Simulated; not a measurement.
# FH2NSn: molecular dynamics, part 2 of 2

Aim: follow the molecule's vibrations and see whether its bonds hold. The start is relaxed first. Runs: 250 steps of 1 fs at constant energy, with velocities drawn for 200 K; 40 steps of 3 fs under a Nosé-Hoover thermostat at 500 K. SMILES of the start: [NH2][Sn][F].

RKS PBE-D4/def2-SVP.

### Step 7. Positions and forces

Extended XYZ, with forces in eV/Å:

```xyz
5
time_fs=31.0 T=71 dE=0.0502
N    -0.267    0.462   -0.414    0.030   -0.016    0.467
Sn    0.346   -0.053    1.475    0.127   -0.079   -0.294
F     0.964   -1.770    0.672   -0.069   -0.053    0.219
H    -0.645    1.330   -0.776   -0.244    0.388   -0.090
H    -0.347   -0.296   -1.089    0.157   -0.240   -0.302
5
time_fs=62.0 T=86 dE=0.0448
N    -0.296    0.449   -0.397   -0.149    0.391   -0.608
Sn    0.350   -0.051    1.473   -0.101   -0.054    0.010
F     0.936   -1.775    0.677    0.177   -0.092    0.094
H    -0.815    1.270   -0.765    0.365   -0.431    0.238
H     0.042   -0.169   -1.158   -0.292    0.186    0.267
5
time_fs=94.0 T=187 dE=0.0052
N    -0.305    0.503   -0.404    0.070    0.049    0.340
Sn    0.348   -0.056    1.463   -0.026   -0.148   -0.227
F     0.972   -1.807    0.740   -0.001    0.131    0.091
H    -0.785    1.368   -0.659   -0.047    0.143   -0.040
H    -0.137   -0.088   -1.219    0.004   -0.175   -0.164
5
time_fs=125.0 T=89 dE=0.0432
N    -0.299    0.574   -0.391   -0.052   -0.092    0.090
Sn    0.344   -0.066    1.445    0.114    0.236    0.253
F     1.019   -1.818    0.826   -0.077   -0.166   -0.134
H    -0.665    1.512   -0.564   -0.123    0.114   -0.003
H    -0.504   -0.048   -1.175    0.138   -0.092   -0.206
5
time_fs=156.0 T=108 dE=0.0359
N    -0.349    0.597   -0.382    0.024   -0.184   -0.595
Sn    0.347   -0.065    1.439    0.017   -0.089    0.050
F     1.023   -1.856    0.868   -0.110    0.249   -0.105
H    -0.803    1.518   -0.489    0.137   -0.253    0.004
H    -0.268    0.118   -1.306   -0.068    0.277    0.646
5
time_fs=188.0 T=92 dE=0.0421
N    -0.354    0.555   -0.380    0.197   -0.149    0.251
Sn    0.350   -0.063    1.442   -0.163    0.177    0.296
F     0.994   -1.831    0.841    0.125   -0.131   -0.197
H    -0.853    1.431   -0.506   -0.132    0.361   -0.060
H    -0.086    0.158   -1.278   -0.026   -0.259   -0.290
5
time_fs=219.0 T=160 dE=0.0157
N    -0.297    0.518   -0.403   -0.076   -0.121   -0.046
Sn    0.346   -0.057    1.461    0.132   -0.146   -0.200
F     0.992   -1.808    0.746   -0.139    0.162    0.115
H    -0.691    1.423   -0.677   -0.048   -0.019    0.040
H    -0.354   -0.162   -1.174    0.131    0.124    0.091
5
time_fs=250.0 T=131 dE=0.0271
N    -0.272    0.463   -0.404   -0.329    0.391   -0.359
Sn    0.347   -0.054    1.473    0.011    0.125   -0.027
F     0.953   -1.765    0.681    0.068   -0.263    0.073
H    -0.705    1.330   -0.771    0.190   -0.459    0.218
H    -0.226   -0.279   -1.119    0.059    0.206    0.096
```

Reading of run 1. The temperature starts at 200 K and averages 96 K in the second half, where it ranges from 32 to 183 K. About half is expected from a start at a minimum: kinetic energy passes into potential energy until both shares match. The total energy strays from its start by at most 0.23 meV/atom, 3.0 % of the mean kinetic energy, fair for a step of 1 fs. No bond forms or breaks.

### Step 8. Run 2

40 steps of 3 fs under a Nosé-Hoover thermostat at 500 K, starting from the last frame of an earlier run, with new velocities.

The input, input.yaml:

```yaml
crystal:
  periodic: [false, false, false]
  atoms:
    - { symbol: "N", position_ang: [-0.272157, 0.462915, -0.404121] }
    - { symbol: Sn, position_ang: [0.347078, -0.053957, 1.472717] }
    - { symbol: F, position_ang: [0.952955, -1.765024, 0.680893] }
    - { symbol: H, position_ang: [-0.7052, 1.33037, -0.771437] }
    - { symbol: H, position_ang: [-0.225672, -0.279278, -1.119529] }
basis:
  gaussian: { orbitals: def2-SVP }
hamiltonian:
  xc: pbe
  dispersion: d4
md:
  timestep: 3.0
  n_steps: 40
  ensemble: nvt_nose_hoover
  temperature: 500.0
  initial_velocities: maxwell_boltzmann
  seed: 411195
  nose_hoover: { tau: 20.0, chain_length: 3 }
scf:
  lower_state_search: "off"
```

On the command line:

```
dft run input.yaml --threads 1 --pin off --max-ram 2048MiB --backend cpu --events-out ev --progress --plain --runs-dir out
```

The program printed, cut to the lines that bear on the results:

```text
Warning: RAYON_NUM_THREADS=1 ignored (pool sized by the plan → 1); use --threads N
[...]
Functional definition: PBE
[...]
727 factors; their error is unknown
[...]
mean field -10064.47055557 eV, -369.8624709739 hartree, gradient 6.1e-6 eV, S^2 0.000000; 0 other end points of the search recorded, 0 dependent functions left out
[...]
reference -10064.47058716 eV, -369.8624721349 hartree; 20, 20 occupied and 44, 44 virtual orbitals, 727 factors
md step     0: t =     0.00 fs  T =   500.0 K  F+E_penalty+E_count = -10064.55285135 eV  E_kin = 0.193890 eV  conserved = -10064.35896135 eV  (17 SCF iters)
[...]
md step    10: t =    30.00 fs  T = 21414.9 K  F+E_penalty+E_count = -10052.36012738 eV  E_kin = 8.304271 eV  conserved = -10010.17808384 eV  (40 SCF iters, 21 dispersion substeps)
[...]
md step    39: t =   117.00 fs  T = 45769.7 K  F+E_penalty+E_count = -10057.08969492 eV  E_kin = 17.748560 eV  conserved = -9879.56753455 eV  (54 SCF iters, 17 dispersion substeps)
[...]
md step    40: t =   120.00 fs  T =  4664.1 K  F+E_penalty+E_count = -10057.34619976 eV  E_kin = 1.808647 eV  conserved = -9879.92994435 eV  (33 SCF iters, 25 dispersion substeps)
Total energy: -10057.34624666 eV, -369.6006574506 hartree
Atom 0 at    -0.413810     0.336979    -0.266193 Å, force    -1.937669     2.074263     1.441917 eV/Å
Atom 1 at     0.351945    -0.066816     1.449012 Å, force     0.645995    -0.288011     2.268725 eV/Å
Atom 2 at     1.024224    -1.833155     0.828730 Å, force     0.194932    -0.225976    -0.187389 eV/Å
Atom 3 at    -0.772005     5.570510    -2.681218 Å, force     0.000916    -0.011677     0.006336 eV/Å
Atom 4 at    -0.106949     0.029039    -1.121060 Å, force     1.095826    -1.548598    -3.529589 eV/Å
Dipole moment:     0.048546     0.342431     0.161631 e Å
Checks for a lower state left out: stability, starts, cluster_reference, orbital_swaps, neighbouring_geometries, increment
```

Wall time 33 s (1 thread of Intel Xeon Platinum 8375C at 2.90GHz (Ice Lake), shared host); peak memory 0.23 GiB.

### Step 9. What the atoms did

One step in 3; energies are changes from step 0:

| time (fs) | T (K) | potential energy change (meV/atom) | conserved energy change (meV/atom) |
| --- | --- | --- | --- |
| 0.0 | 500 | 0.0 | 0.00 |
| 9.0 | 1053 | 654.5 | 750.68 |
| 18.0 | 8739 | 1769.1 | 6148.90 |
| 27.0 | 6118 | 1982.8 | 7094.72 |
| 36.0 | 1219 | 2609.4 | 10820.31 |
| 45.0 | 170 | 2611.9 | 10819.49 |
| 54.0 | 74 | 2608.6 | 10819.45 |
| 63.0 | 78 | 2604.2 | 10819.48 |
| 72.0 | 170 | 2593.7 | 10819.54 |
| 81.0 | 464 | 2568.1 | 10819.74 |
| 90.0 | 1303 | 2492.8 | 10821.06 |
| 99.0 | 3206 | 2186.7 | 10833.00 |
| 108.0 | 4175 | 805.7 | 10530.55 |
| 117.0 | 45770 | 1492.6 | 36958.29 |
| 120.0 | 4664 | 1441.3 | 36885.80 |

time (fs), T (K) and a bar:
```
      0.0        500 
      6.0       2685 ##
      9.0       1053 #
     15.0      25949 ########################
     21.0       2355 ##
     27.0       6118 ######
     30.0      21415 ####################
     36.0       1219 #
     42.0        267 
     48.0        120 
     51.0         91 
     57.0         67 
     63.0         78 
     69.0        126 
     72.0        170 
     78.0        329 
     84.0        656 #
     90.0       1303 #
     93.0       1803 ##
     99.0       3206 ###
    105.0       6149 ######
    111.0       5686 #####
    114.0      32086 ##############################
    120.0       4664 ####
```

Bonds that form or break, judged by distance (formed within 1.15 times the sum of covalent radii and held on average over 12 fs, broken when stretched by half; pairs already stretched at the start don't count as bonds):

| time (fs) | bond | event |
| --- | --- | --- |
| 15.0 | N1–H4 | breaks |
| 30.0 | N1–H5 | breaks |
| 108.0 | N1–H5 | forms |

### Step 10. Frames from the trajectory

Extended XYZ, with forces in eV/Å:

```xyz
5
time_fs=15.0 T=25949 dE=6.9247
N    -0.303    0.382   -0.366   -3.757    9.129   10.769
Sn    0.349   -0.057    1.469    0.031    0.433    0.885
F     0.960   -1.773    0.709    0.153   -0.495   -0.194
H    -0.816    2.782   -1.480    0.284   -1.335    0.618
H    -0.107   -0.075   -1.050    3.290   -7.731  -12.078
5
time_fs=30.0 T=21415 dE=12.1927
N    -0.350    0.356   -0.279   -0.425    0.109   -2.950
Sn    0.352   -0.058    1.477    0.659   -0.561    1.526
F     0.970   -1.794    0.711    0.163   -0.147    0.133
H    -1.178    4.508   -2.315    0.016   -0.080    0.045
H     0.418   -0.997   -2.412   -0.412    0.678    1.246
5
time_fs=45.0 T=170 dE=13.0595
N    -0.424    0.447   -0.278   -0.290    0.389   -0.588
Sn    0.356   -0.061    1.486    0.241   -0.404    0.126
F     0.977   -1.802    0.717    0.081    0.007    0.274
H    -1.191    4.564   -2.336    0.013   -0.073    0.044
H     0.851   -1.784   -3.597   -0.046    0.080    0.144
5
time_fs=60.0 T=68 dE=13.0307
N    -0.465    0.502   -0.333    0.044    0.110    0.154
Sn    0.359   -0.066    1.490   -0.091   -0.078   -0.551
F     0.984   -1.804    0.737    0.062   -0.019    0.210
H    -1.174    4.473   -2.278    0.022   -0.094    0.057
H     0.877   -1.835   -3.641   -0.038    0.082    0.130
5
time_fs=75.0 T=235 dE=12.9382
N    -0.483    0.545   -0.346    0.139   -0.004    0.234
Sn    0.360   -0.070    1.483   -0.199    0.151   -0.620
F     0.994   -1.807    0.767    0.078   -0.122    0.114
H    -1.125    4.253   -2.144    0.036   -0.145    0.089
H     0.821   -1.714   -3.427   -0.055    0.120    0.183
5
time_fs=90.0 T=1303 dE=12.4640
N    -0.477    0.581   -0.329    0.209   -0.050   -0.312
Sn    0.357   -0.070    1.468   -0.141    0.164   -0.423
F     1.010   -1.822    0.804    0.026   -0.041    0.017
H    -1.004    3.744   -1.833    0.089   -0.404    0.231
H     0.648   -1.344   -2.840   -0.182    0.331    0.487
5
time_fs=105.0 T=6149 dE=7.0723
N    -0.444    0.597   -0.373    1.311   -1.010   -3.551
Sn    0.353   -0.069    1.452   -0.136    0.271   -0.207
F     1.024   -1.834    0.830   -0.025    0.077   -0.128
H    -0.758    2.636   -1.219    0.478   -2.265    0.883
H     0.135   -0.392   -1.474   -1.628    2.926    3.002
5
time_fs=120.0 T=4664 dE=7.2067
N    -0.414    0.337   -0.266   -1.938    2.074    1.442
Sn    0.352   -0.067    1.449    0.646   -0.288    2.269
F     1.024   -1.833    0.829    0.195   -0.226   -0.187
H    -0.772    5.571   -2.681    0.001   -0.012    0.006
H    -0.107    0.029   -1.121    1.096   -1.549   -3.530
```

On run 2: The run blows up, reaching 45770 K, so it describes no real motion.

### Step 11. What came out

What follows sums up all 2 parts.

| quantity | value |
| --- | --- |
| relaxation of the start | 15 moves, 0.766 eV lower |
| run 1: length | 250 steps of 1 fs |
| run 1: temperature, first and last step | 200 and 131 K |
| run 1: temperature, second half | mean 96 K, from 32 to 183 K |
| run 1: potential energy, second half | +8 meV/atom from this run's first step |
| run 1: largest change of the total energy | 0.23 meV/atom |
| run 1: bonds formed or broken | 0 |
| run 2: length | 40 steps of 3 fs |
| run 2: temperature, first and last step | 500 and 4664 K |
| run 2: temperature, second half | mean 5463 K, from 68 to 45770 K |
| run 2: potential energy, second half | +2132 meV/atom from this run's first step |
| run 2: largest change of the conserved energy | 36958.29 meV/atom |
| run 2: bonds formed or broken | 3 |

What this shows: Mean temperatures of the second halves: 96 K, none that means anything (unstable run). Bonds changed in run 2 (an artefact of the unstable or too long step). Averages from a run of 120 fs with 5 atoms are rough. The nuclei move classically, without zero-point motion, which matters most for hydrogen.
